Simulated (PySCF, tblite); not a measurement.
# GeH₃F: metal-cation adducts, NMR shifts, part 2 of 4

tblite 0.8.0 and PySCF 2.14.0. Atoms count from 0. Earlier steps stand in the parts before.

## 15. Harmonic vibrations (AlFGeH3+): PBE0-D3(BJ)/def2-SVP

What the job is given:

```
{"job": {"xc": "PBE0", "basis": "def2-SVP", "d3": "d3bj", "grid": 2, "kind": "hessian"}, "charge": 1, "multiplicity": 1}
F      1.641887    -0.348012     0.157369
Ge    -0.217114     0.078448    -0.014289
H     -0.104309     1.402329    -0.758936
H     -0.601032     0.137327     1.458656
H     -0.682958    -1.134300    -0.809350
Al     3.469019    -0.758842     0.339819
```

Output:

```text
coarse grid: 26488 points
cycle   1  E = -2419.9160244216  dE = -4.589e-01  |g| = 5.849e-01  |ddm| = 2.086e+00
cycle   2  E = -2419.8674619236  dE =  4.856e-02  |g| = 8.395e-01  |ddm| = 1.036e+00
cycle   3  E = -2419.9700600243  dE = -1.026e-01  |g| = 9.651e-02  |ddm| = 4.857e-01
cycle   4  E = -2419.9715417944  dE = -1.482e-03  |g| = 1.912e-02  |ddm| = 7.926e-02
cycle   5  E = -2419.9715810046  dE = -3.921e-05  |g| = 1.990e-03  |ddm| = 1.420e-02
cycle   6  E = -2419.9715823275  dE = -1.323e-06  |g| = 3.965e-04  |ddm| = 3.815e-03
final grid: 52648 points
cycle   7  E = -2419.9715633466  dE = -2.930e-08  |g| = 3.599e-04  |ddm| = 1.116e-03
cycle   8  E = -2419.9715633349  dE =  1.161e-08  |g| = 4.886e-04  |ddm| = 6.946e-04
cycle   9  E = -2419.9715633738  dE = -3.891e-08  |g| = 5.420e-05  |ddm| = 3.166e-04
cycle  10  E = -2419.9715633744  dE = -5.516e-10  |g| = 1.646e-05  |ddm| = 5.730e-05
cycle  11  E = -2419.9715633744  dE = -1.955e-11  |g| = 5.995e-07  |ddm| = 8.213e-06
converged SCF energy = -2419.9715633744

mode    cm-1
  1      80.5
  2      80.7
  3     294.2
  4     507.6
  5     588.4
  6     588.6
  7     854.8
  8     855.4
  9     860.1
 10    2229.1
 11    2267.5
 12    2268.2
ZPE 68.636  H(298)-E 85.680  G(298)-E -5.652 kJ/mol  S 306.33 J/(mol K)
```

It took 38 s on 1 thread of Arm Neoverse V1, shared host; peak memory 1 GiB.

Zero-point energy 68.64 kJ/mol (xTB gave 58.23).

## 16. Single point (AlFGeH3+): wB97X-D3(BJ)/def2-TZVP

Geometry: PBE0-D3(BJ)/def2-SVP.

What the job is given:

```
{"job": {"kind": "sp", "xc": "wB97X", "basis": "def2-TZVP", "d3": "d3bj", "grid": 2}, "charge": 1, "multiplicity": 1}
F      1.641887    -0.348012     0.157369
Ge    -0.217114     0.078448    -0.014289
H     -0.104309     1.402329    -0.758936
H     -0.601032     0.137327     1.458656
H     -0.682958    -1.134300    -0.809350
Al     3.469019    -0.758842     0.339819
```

Output:

```text
coarse grid: 26488 points
cycle   1  E = -2420.8126654270  dE = -5.521e-01  |g| = 8.037e-01  |ddm| = 1.640e+00
cycle   2  E = -2420.8149150003  dE = -2.250e-03  |g| = 9.030e-01  |ddm| = 7.646e-01
cycle   3  E = -2420.8925428295  dE = -7.763e-02  |g| = 6.170e-02  |ddm| = 3.128e-01
cycle   4  E = -2420.8930527186  dE = -5.099e-04  |g| = 3.738e-02  |ddm| = 5.937e-02
cycle   5  E = -2420.8932442095  dE = -1.915e-04  |g| = 5.911e-03  |ddm| = 2.839e-02
cycle   6  E = -2420.8932534648  dE = -9.255e-06  |g| = 1.214e-03  |ddm| = 8.971e-03
final grid: 52648 points
cycle   7  E = -2420.8932766530  dE = -5.771e-07  |g| = 7.548e-04  |ddm| = 2.183e-03
cycle   8  E = -2420.8932767048  dE = -5.181e-08  |g| = 8.043e-04  |ddm| = 8.632e-04
cycle   9  E = -2420.8932767777  dE = -7.289e-08  |g| = 8.075e-05  |ddm| = 2.908e-04
cycle  10  E = -2420.8932767820  dE = -4.312e-09  |g| = 4.290e-05  |ddm| = 1.795e-04
converged SCF energy = -2420.8932767820
```

Run time: 3.8 s. Hardware: 1 thread of Arm Neoverse V1, shared host; peak memory 0.52 GiB.

## 17. Relaxing the molecule with GFN2-xTB

This step treats FGeH3Na+, `[F][GeH3].[Na+]`.

What the job is given:

```
{"job": {"kind": "relax", "xc": "GFN2-xTB", "basis": "xTB"}, "charge": 1, "multiplicity": 1}
F      1.632200    -0.382000     0.111300
Ge    -0.088100     0.030100    -0.035000
H     -0.139800     1.358900    -0.745600
H     -0.621300     0.128000     1.401500
H     -0.739100    -1.119100    -0.795900
Na     3.891700    -0.648600     0.532200
```

Output:

```text
step      E/eV     max force
  0    -219.53849    1.838
  1    -219.59954    1.261
  2    -219.66764    0.377
  3    -219.67725    0.393
  4    -219.69126    0.411
  5    -219.70585    0.493
  6    -219.72371    0.598
  7    -219.74356    0.523
  8    -219.76448    0.444
  9    -219.77796    0.397
 10    -219.79042    0.346
 11    -219.80033    0.240
 12    -219.80217    0.106
 13    -219.80249    0.037
 14    -219.80257    0.036
 15    -219.80279    0.057
 16    -219.80304    0.080
 17    -219.80330    0.068
 18    -219.80342    0.030
 19    -219.80346    0.024
 20    -219.80350    0.022
 21    -219.80357    0.036
 22    -219.80365    0.037
 23    -219.80370    0.021
 24    -219.80373    0.025
 25    -219.80376    0.026
 26    -219.80382    0.041
 27    -219.80394    0.061
 28    -219.80411    0.063
 29    -219.80426    0.035
 30    -219.80434    0.024
 31    -219.80438    0.028
 32    -219.80444    0.046
 33    -219.80454    0.056
 34    -219.80464    0.042
 35    -219.80469    0.014
 36    -219.80469    0.002
```

Relaxation path: (not every step is listed)

```tsv
step	energy from step 0 (eV)	largest force (eV/Å)
0	0.0000	1.8385
1	-0.0610	1.2615
2	-0.1292	0.3772
3	-0.1388	0.3925
4	-0.1528	0.4106
5	-0.1674	0.4928
6	-0.1852	0.5982
7	-0.2051	0.5230
8	-0.2260	0.4439
10	-0.2519	0.3464
12	-0.2637	0.1059
14	-0.2641	0.0364
16	-0.2646	0.0802
18	-0.2649	0.0297
20	-0.2650	0.0225
22	-0.2652	0.0372
24	-0.2652	0.0249
26	-0.2653	0.0408
28	-0.2656	0.0626
30	-0.2659	0.0235
31	-0.2659	0.0279
32	-0.2660	0.0457
33	-0.2661	0.0558
34	-0.2662	0.0419
35	-0.2662	0.0145
36	-0.2662	0.0017
```

Distances of close pairs at the start and the end, largest changes first:

```tsv
bond	before (Å)	after (Å)	change (Å)
F0–Na5	2.314	1.910	-0.404
F0–Ge1	1.775	1.915	+0.140
Ge1–H3	1.535	1.494	-0.041
Ge1–H4	1.524	1.494	-0.030
Ge1–H2	1.508	1.495	-0.013
```

The end geometry stands in the next job.

## 18. Infrared spectrum with GFN2-xTB

What the job is given:

```
{"job": {"kind": "ir", "xc": "GFN2-xTB", "basis": "xTB"}, "charge": 1, "multiplicity": 1}
F      1.685548    -0.307026     0.199369
Ge    -0.181358     0.058400    -0.020064
H     -0.043386     1.348935    -0.761355
H     -0.541983     0.108465     1.429403
H     -0.531107    -1.170213    -0.795755
Na     3.547896    -0.671107     0.417062
```

Output:

```text
mode    cm-1     km/mol
  1      71.0     27.85
  2      71.1     27.82
  3     198.1      0.71
  4     389.6    221.12
  5     499.3     63.41
  6     499.6     63.33
  7     687.5     52.44
  8     751.5    172.48
  9     751.7    172.41
 10    1967.1      4.48
 11    2071.4    393.98
 12    2072.3    393.90
ZPE 59.995  H(298)-E 78.370  G(298)-E -14.974 kJ/mol  S 313.08 J/(mol K)
```

The strongest bands and the atoms that carry them (share of the mass-weighted mode):

```tsv
cm⁻¹	km/mol	atoms
390	221.1	F0 80 %
499	63.4	H2 57 %, H4 29 %
500	63.3	H3 56 %, H4 32 %
688	52.4	H3 32 %, H4 32 %, H2 32 %
752	172.5	H4 58 %, H3 36 %
752	172.4	H2 61 %, H3 29 %
2071	394.0	H2 65 %, H4 19 %, H3 14 %
2072	393.9	H3 52 %, H4 46 %
```

## 19. Geometry optimisation at PBE0-D3(BJ)/def2-SVP

This step treats FGeH3Na+, `[F][GeH3].[Na+]`.

The job, as its differences from that of step 18:

```diff
@@ -1,2 +1,2 @@
-{"job": {"kind": "ir", "xc": "GFN2-xTB", "basis": "xTB"}, "charge": 1, "multiplicity": 1}
+{"job": {"xc": "PBE0", "basis": "def2-SVP", "d3": "d3bj", "grid": 1, "kind": "geom"}, "charge": 1, "multiplicity": 1}
 F      1.685548    -0.307026     0.199369
```

Output:

```text
step   0  E = -2339.92993975  max force = 0.040401
step   1  E = -2339.93600705  max force = 0.024050
step   2  E = -2339.93639225  max force = 0.006855
step   3  E = -2339.93740836  max force = 0.004673
step   4  E = -2339.93756454  max force = 0.002554
step   5  E = -2339.93759750  max force = 0.000650
step   6  E = -2339.93760779  max force = 0.000170
optimisation converged
```

Wall time 13 s (1 thread of Arm Neoverse V1, shared host).

Relaxation path:

```tsv
step	energy from step 0 (eV)	largest force component (eV/Å)
0	0.0000	2.0775
1	-0.1651	1.2367
2	-0.1756	0.3525
3	-0.2032	0.2403
4	-0.2075	0.1313
5	-0.2084	0.0334
6	-0.2087	0.0087
```

Close pairs (by a distance rule), those that changed most:

```tsv
bond	before (Å)	after (Å)	change (Å)
F0–Na5	1.910	2.073	+0.163
F0–Ge1	1.915	1.825	-0.090
Ge1–H3	1.494	1.527	+0.032
Ge1–H2	1.495	1.527	+0.032
Ge1–H4	1.494	1.527	+0.032
```

The next job starts from the end point, and lists it.

```tsv
at the end point	value
point group (found at 0.08 Å tolerance)	C3v
rotational constants (GHz, main isotopes)	75.155, 1.752, 1.752
```

## 20. Harmonic vibrations (FGeH₃Na+): PBE0-D3(BJ)/def2-SVP

What the job is given:

```
{"job": {"xc": "PBE0", "basis": "def2-SVP", "d3": "d3bj", "grid": 2, "kind": "hessian"}, "charge": 1, "multiplicity": 1}
F      1.664222    -0.316198     0.189807
Ge    -0.113475     0.045799    -0.011867
H     -0.095447     1.371989    -0.768336
H     -0.600167     0.120875     1.433356
H     -0.606249    -1.159255    -0.809104
Na     3.687021    -0.695451     0.434606
```

Output:

```text
coarse grid: 26248 points
cycle   1  E = -2339.8747341021  dE = -5.193e-01  |g| = 6.439e-01  |ddm| = 2.049e+00
cycle   2  E = -2339.7844581246  dE =  9.028e-02  |g| = 9.983e-01  |ddm| = 1.011e+00
cycle   3  E = -2339.9365033212  dE = -1.520e-01  |g| = 8.676e-02  |ddm| = 6.286e-01
cycle   4  E = -2339.9375728027  dE = -1.069e-03  |g| = 1.880e-02  |ddm| = 6.973e-02
cycle   5  E = -2339.9376063713  dE = -3.357e-05  |g| = 2.231e-03  |ddm| = 8.198e-03
cycle   6  E = -2339.9376077782  dE = -1.407e-06  |g| = 2.159e-04  |ddm| = 3.192e-03
final grid: 52072 points
cycle   7  E = -2339.9376111671  dE = -2.974e-08  |g| = 3.295e-04  |ddm| = 5.703e-04
cycle   8  E = -2339.9376111447  dE =  2.247e-08  |g| = 4.981e-04  |ddm| = 4.888e-04
cycle   9  E = -2339.9376111850  dE = -4.033e-08  |g| = 1.075e-05  |ddm| = 2.948e-04
cycle  10  E = -2339.9376111850  dE = -1.000e-11  |g| = 2.571e-06  |ddm| = 7.769e-06
converged SCF energy = -2339.9376111850

mode    cm-1
  1      82.9
  2      83.0
  3     253.9
  4     614.7
  5     626.7
  6     626.9
  7     860.8
  8     861.0
  9     878.8
 10    2217.4
 11    2244.4
 12    2245.2
ZPE 69.358  H(298)-E 86.217  G(298)-E -4.640 kJ/mol  S 304.73 J/(mol K)
```

It took 33 s on 1 thread of Arm Neoverse V1, shared host; peak memory 1.1 GiB.

Zero-point energy 69.36 kJ/mol (xTB gave 59.99).

## 21. Single point (FGeH3Na+): wB97X-D3(BJ)/def2-TZVP

Geometry: PBE0-D3(BJ)/def2-SVP.

What the job is given:

```
{"job": {"kind": "sp", "xc": "wB97X", "basis": "def2-TZVP", "d3": "d3bj", "grid": 2}, "charge": 1, "multiplicity": 1}
F      1.664222    -0.316198     0.189807
Ge    -0.113475     0.045799    -0.011867
H     -0.095447     1.371989    -0.768336
H     -0.600167     0.120875     1.433356
H     -0.606249    -1.159255    -0.809104
Na     3.687021    -0.695451     0.434606
```

Output:

```text
coarse grid: 26248 points
cycle   1  E = -2340.7329269770  dE = -6.051e-01  |g| = 8.492e-01  |ddm| = 1.709e+00
cycle   2  E = -2340.7179925229  dE =  1.493e-02  |g| = 9.961e-01  |ddm| = 7.111e-01
cycle   3  E = -2340.8201246051  dE = -1.021e-01  |g| = 5.802e-02  |ddm| = 3.511e-01
cycle   4  E = -2340.8205030872  dE = -3.785e-04  |g| = 3.225e-02  |ddm| = 4.092e-02
cycle   5  E = -2340.8206271699  dE = -1.241e-04  |g| = 4.111e-03  |ddm| = 1.793e-02
cycle   6  E = -2340.8206313254  dE = -4.156e-06  |g| = 7.542e-04  |ddm| = 4.620e-03
final grid: 52072 points
cycle   7  E = -2340.8205972386  dE = -4.090e-07  |g| = 5.308e-04  |ddm| = 1.013e-03
cycle   8  E = -2340.8205972481  dE = -9.468e-09  |g| = 5.001e-04  |ddm| = 4.244e-04
cycle   9  E = -2340.8205972744  dE = -2.632e-08  |g| = 6.403e-05  |ddm| = 1.830e-04
cycle  10  E = -2340.8205972750  dE = -6.307e-10  |g| = 1.685e-05  |ddm| = 3.965e-05
converged SCF energy = -2340.8205972750
```

Wall time 3.2 s (1 thread of Arm Neoverse V1, shared host); peak memory 0.51 GiB.

## 22. Metal-cation adducts: wB97X-D3(BJ)/def2-TZVP

This step combines the energies above: geometries from PBE0-D3(BJ)/def2-SVP, zero-point and thermal terms from PBE0-D3(BJ)/def2-SVP.

What the job is given:

```
{"job": {"kind": "mc", "partners": ["Ag+", "Al+", "Na+"], "geom": {"xc": "PBE0", "basis": "def2-SVP", "d3": "d3bj", "grid": 1}, "hess": 1, "level": {"xc": "wB97X", "basis": "def2-TZVP", "d3": "d3bj"}}, "charge": 0, "multiplicity": 1}
F      1.615983    -0.375834     0.116612
Ge    -0.077400     0.021478    -0.011967
H     -0.157253     1.366508    -0.748767
H     -0.618771     0.113409     1.422150
H     -0.735893    -1.115257    -0.807227
```

Output (the driver's rows laid out field by field):

```text
metal-cation adducts, wB97X-D3(BJ)/def2-TZVP // PBE0-D3(BJ)/def2-SVP

row 1
  formula                 AgFGeH3
  charge                  1
  multiplicity            1
  smiles                  [F][GeH3].[Ag+]
  kept                    yes
  pieces                  1
  point_group             C1
  partner                 Ag+
  start_atom              0
  bound_to                0 F 2.176
  nearest                 0 F 2.176
  parent_bonds_kept       yes
  electronic              121.35
  enthalpy                120.09
  free_energy             95.01

row 2
  formula                 AlFGeH3
  charge                  1
  multiplicity            1
  smiles                  [F][GeH3].[Al+]
  kept                    yes
  pieces                  1
  point_group             C3v
  partner                 Al+
  start_atom              0
  bound_to                0 F 1.882
  nearest                 0 F 1.882
  parent_bonds_kept       yes
  electronic              156.06
  enthalpy                154.95
  free_energy             126.45
  partner_charge          0.766

row 3
  formula                 FGeH3Na
  charge                  1
  multiplicity            1
  smiles                  [F][GeH3].[Na+]
  kept                    yes
  pieces                  1
  point_group             C3v
  partner                 Na+
  start_atom              0
  bound_to                0 F 2.073
  nearest                 0 F 2.073
  parent_bonds_kept       yes
  electronic              116.42
  enthalpy                114.77
  free_energy             86.39
  partner_charge          0.955
```

It took 3.8 min on 1 thread of Arm Neoverse V1, shared host.

Some single points behind these values are not shown above.

Energy given off on binding (kJ/mol, gas phase, 298 K for the thermal columns):

```tsv
partner	nearest atom	electronic	enthalpy	free energy
Ag+	F0, 2.18 Å	121.3	120.1	95.0
Al+	F0, 1.88 Å	156.1	154.9	126.5
Na+	F0, 2.07 Å	116.4	114.8	86.4
```

## 23. NMR shifts: GIAO PBE0/pcSseg-1

What the job is given:

```
{"job": {"kind": "nmr", "xc": "PBE0", "basis": "pcSseg-1", "pop": false}, "charge": 0, "multiplicity": 1}
F      1.615983    -0.375834     0.116612
Ge    -0.077400     0.021478    -0.011967
H     -0.157253     1.366508    -0.748767
H     -0.618771     0.113409     1.422150
H     -0.735893    -1.115257    -0.807227
```

Level: GIAO PBE0/pcSseg-1 NMR shielding, non-relativistic, gas phase.

Output:

```text
coarse grid: 20136 points
cycle   1  E = -2177.9855909447  dE = -7.329e-01  |g| = 1.019e+00  |ddm| = 1.994e+00
cycle   2  E = -2177.8279570219  dE =  1.576e-01  |g| = 1.416e+00  |ddm| = 1.220e+00
cycle   3  E = -2178.0723958741  dE = -2.444e-01  |g| = 2.225e-01  |ddm| = 8.653e-01
cycle   4  E = -2178.0791410807  dE = -6.745e-03  |g| = 5.540e-02  |ddm| = 1.282e-01
cycle   5  E = -2178.0794133172  dE = -2.722e-04  |g| = 3.555e-03  |ddm| = 2.751e-02
cycle   6  E = -2178.0794146816  dE = -1.364e-06  |g| = 4.901e-04  |ddm| = 2.921e-03
final grid: 40760 points
cycle   7  E = -2178.0793598371  dE =  1.322e-08  |g| = 7.103e-04  |ddm| = 8.498e-04
cycle   8  E = -2178.0793597650  dE =  7.208e-08  |g| = 1.016e-03  |ddm| = 8.909e-04
cycle   9  E = -2178.0793599011  dE = -1.360e-07  |g| = 9.616e-05  |ddm| = 5.171e-04
cycle  10  E = -2178.0793599021  dE = -9.782e-10  |g| = 5.261e-06  |ddm| = 4.934e-05
converged SCF energy = -2178.0793599021

GIAO shielding tensors (ppm)
atom      isotropic    diamagn.    paramagn.     s11        s22        s33       span
  0 F      445.138     476.202     -31.064    401.026    467.109    467.278     66.252
  1 Ge    1357.595    2755.236   -1397.641   1232.465   1232.748   1607.571    375.106
  2 H       25.879      27.484      -1.605     19.951     21.820     35.866     15.915
  3 H       25.880      27.490      -1.610     19.956     21.817     35.867     15.911
  4 H       25.880      27.488      -1.608     19.953     21.820     35.867     15.914
```

Wall time 2 s (1 thread of Arm Neoverse V1, shared host).

The references, computed at this level on geometries of the same kind, shield at (ppm): ¹H TMS 31.27, ¹⁹F CFCl3 177.2, ⁷³Ge GeMe4 1330. Their shielding less the atom's gives the shift. The references are single molecules in the gas phase, so shifts against H2O, NH3, PH3, H3PO4 or CFCl3 are not on the usual liquid scales and can be off by tens of ppm. Atoms listed in one row are averaged.

```tsv
atoms	environment	σ (ppm)	δ (ppm)
H2, H3, H4	hydrogen on a germanium bonded to F	25.88	5.39
F0	fluorine bonded to Ge	445.1	-267.9
Ge1	germanium bonded to F, 3 H	1358	-27
```

## 24. NMR shifts (AlFGeH3+): GIAO PBE0/pcSseg-1

What the job is given:

```
{"job": {"kind": "nmr", "xc": "PBE0", "basis": "pcSseg-1", "pop": false}, "charge": 1, "multiplicity": 1}
F      1.641887    -0.348012     0.157369
Ge    -0.217114     0.078448    -0.014289
H     -0.104309     1.402329    -0.758936
H     -0.601032     0.137327     1.458656
H     -0.682958    -1.134300    -0.809350
Al     3.469019    -0.758842     0.339819
```

Method: GIAO PBE0/pcSseg-1 NMR shielding, non-relativistic, gas phase.

Output:

```text
coarse grid: 26488 points
cycle   1  E = -2420.0662427923  dE = -5.135e-01  |g| = 9.841e-01  |ddm| = 2.101e+00
cycle   2  E = -2420.0040446713  dE =  6.220e-02  |g| = 1.169e+00  |ddm| = 1.125e+00
cycle   3  E = -2420.1445473639  dE = -1.405e-01  |g| = 1.844e-01  |ddm| = 5.856e-01
cycle   4  E = -2420.1492400815  dE = -4.693e-03  |g| = 5.628e-02  |ddm| = 1.094e-01
cycle   5  E = -2420.1495574934  dE = -3.174e-04  |g| = 3.923e-03  |ddm| = 2.492e-02
cycle   6  E = -2420.1495589817  dE = -1.488e-06  |g| = 5.827e-04  |ddm| = 3.538e-03
final grid: 52648 points
cycle   7  E = -2420.1495379585  dE = -3.201e-08  |g| = 4.562e-04  |ddm| = 7.124e-04
cycle   8  E = -2420.1495379418  dE =  1.674e-08  |g| = 5.772e-04  |ddm| = 5.311e-04
cycle   9  E = -2420.1495379814  dE = -3.962e-08  |g| = 7.353e-05  |ddm| = 2.846e-04
cycle  10  E = -2420.1495379820  dE = -5.912e-10  |g| = 2.188e-05  |ddm| = 3.847e-05
converged SCF energy = -2420.1495379820

GIAO shielding tensors (ppm)
atom      isotropic    diamagn.    paramagn.     s11        s22        s33       span
  0 F      343.378     480.590    -137.212    286.485    286.586    457.064    170.579
  1 Ge    1213.632    2755.548   -1541.916   1057.822   1058.300   1524.774    466.952
  2 H       24.687      26.321      -1.635     18.491     21.402     34.167     15.676
  3 H       24.685      26.329      -1.644     18.493     21.402     34.161     15.668
  4 H       24.685      26.337      -1.652     18.492     21.392     34.170     15.678
  5 Al     684.373     786.833    -102.460    631.147    631.156    790.817    159.670
```

Run time: 3.8 s. Hardware: 1 thread of Arm Neoverse V1, shared host.

The references, computed at this level on geometries of the same kind, shield at (ppm): ¹H TMS 31.27, ¹⁹F CFCl3 177.2, ⁷³Ge GeMe4 1330, ²⁷Al AlH4- 489.3. Their shielding less the atom's gives the shift. The references are single molecules in the gas phase, so shifts against H2O, NH3, PH3, H3PO4 or CFCl3 are not on the usual liquid scales and can be off by tens of ppm. Shifts against hydride references such as AlH4− lie on their own scale. Atoms listed in one row are averaged.

```tsv
atoms	environment	σ (ppm)	δ (ppm)
H2, H3, H4	hydrogen on a germanium bonded to F	24.69	6.58
F0	fluorine bonded to Al, Ge	343.4	-166.1
Ge1	germanium bonded to F, 3 H	1214	117
Al5	aluminium bonded to F	684.4	-195.1
```

## 25. NMR shifts (FGeH3Na+): GIAO PBE0/pcSseg-1

What the job is given:

```
{"job": {"kind": "nmr", "xc": "PBE0", "basis": "pcSseg-1", "pop": false}, "charge": 1, "multiplicity": 1}
F      1.664222    -0.316198     0.189807
Ge    -0.113475     0.045799    -0.011867
H     -0.095447     1.371989    -0.768336
H     -0.600167     0.120875     1.433356
H     -0.606249    -1.159255    -0.809104
Na     3.687021    -0.695451     0.434606
```

Method: GIAO PBE0/pcSseg-1 NMR shielding, non-relativistic, gas phase.

Output:

```text
coarse grid: 26248 points
cycle   1  E = -2340.0107699072  dE = -5.781e-01  |g| = 1.024e+00  |ddm| = 2.085e+00
cycle   2  E = -2339.9007391120  dE =  1.100e-01  |g| = 1.315e+00  |ddm| = 1.055e+00
cycle   3  E = -2340.0973544385  dE = -1.966e-01  |g| = 1.893e-01  |ddm| = 6.867e-01
cycle   4  E = -2340.1021683526  dE = -4.814e-03  |g| = 5.418e-02  |ddm| = 1.068e-01
cycle   5  E = -2340.1024325546  dE = -2.642e-04  |g| = 2.871e-03  |ddm| = 2.394e-02
cycle   6  E = -2340.1024332267  dE = -6.721e-07  |g| = 1.006e-03  |ddm| = 1.339e-03
final grid: 52072 points
cycle   7  E = -2340.1024436491  dE = -8.730e-08  |g| = 8.691e-04  |ddm| = 9.150e-04
cycle   8  E = -2340.1024436218  dE =  2.738e-08  |g| = 9.677e-04  |ddm| = 7.641e-04
cycle   9  E = -2340.1024437258  dE = -1.041e-07  |g| = 1.744e-04  |ddm| = 4.627e-04
cycle  10  E = -2340.1024437297  dE = -3.834e-09  |g| = 1.753e-05  |ddm| = 7.657e-05
cycle  11  E = -2340.1024437297  dE = -4.047e-11  |g| = 2.734e-06  |ddm| = 7.588e-06
converged SCF energy = -2340.1024437297

GIAO shielding tensors (ppm)
atom      isotropic    diamagn.    paramagn.     s11        s22        s33       span
  0 F      487.186     475.823      11.362    433.010    514.215    514.332     81.322
  1 Ge    1283.994    2755.239   -1471.245   1150.247   1151.002   1550.732    400.486
  2 H       25.177      26.631      -1.454     19.026     21.503     35.002     15.976
  3 H       25.178      26.640      -1.462     19.027     21.502     35.005     15.977
  4 H       25.175      26.641      -1.466     19.024     21.490     35.010     15.985
  5 Na     604.819     625.238     -20.419    592.984    592.994    628.480     35.496
```

Wall time 3.5 s (1 thread of Arm Neoverse V1, shared host).

Shifts follow as δ = σ(reference) − σ, with reference shieldings (ppm) from runs at the same level and on the same kind of geometry: ¹H TMS 31.27, ¹⁹F CFCl3 177.2, ⁷³Ge GeMe4 1330. The references are single molecules in the gas phase, so shifts against H2O, NH3, PH3, H3PO4 or CFCl3 are not on the usual liquid scales and can be off by tens of ppm. Atoms listed in one row are averaged.

```tsv
atoms	environment	σ (ppm)	δ (ppm)
H2, H3, H4	hydrogen on a germanium bonded to F	25.18	6.09
F0	fluorine bonded to Ge, Na	487.2	-309.9
Ge1	germanium bonded to F, 3 H	1284	46
Na5	Na bonded to F	605	–
```

(Part 2 of 4 ends here.)
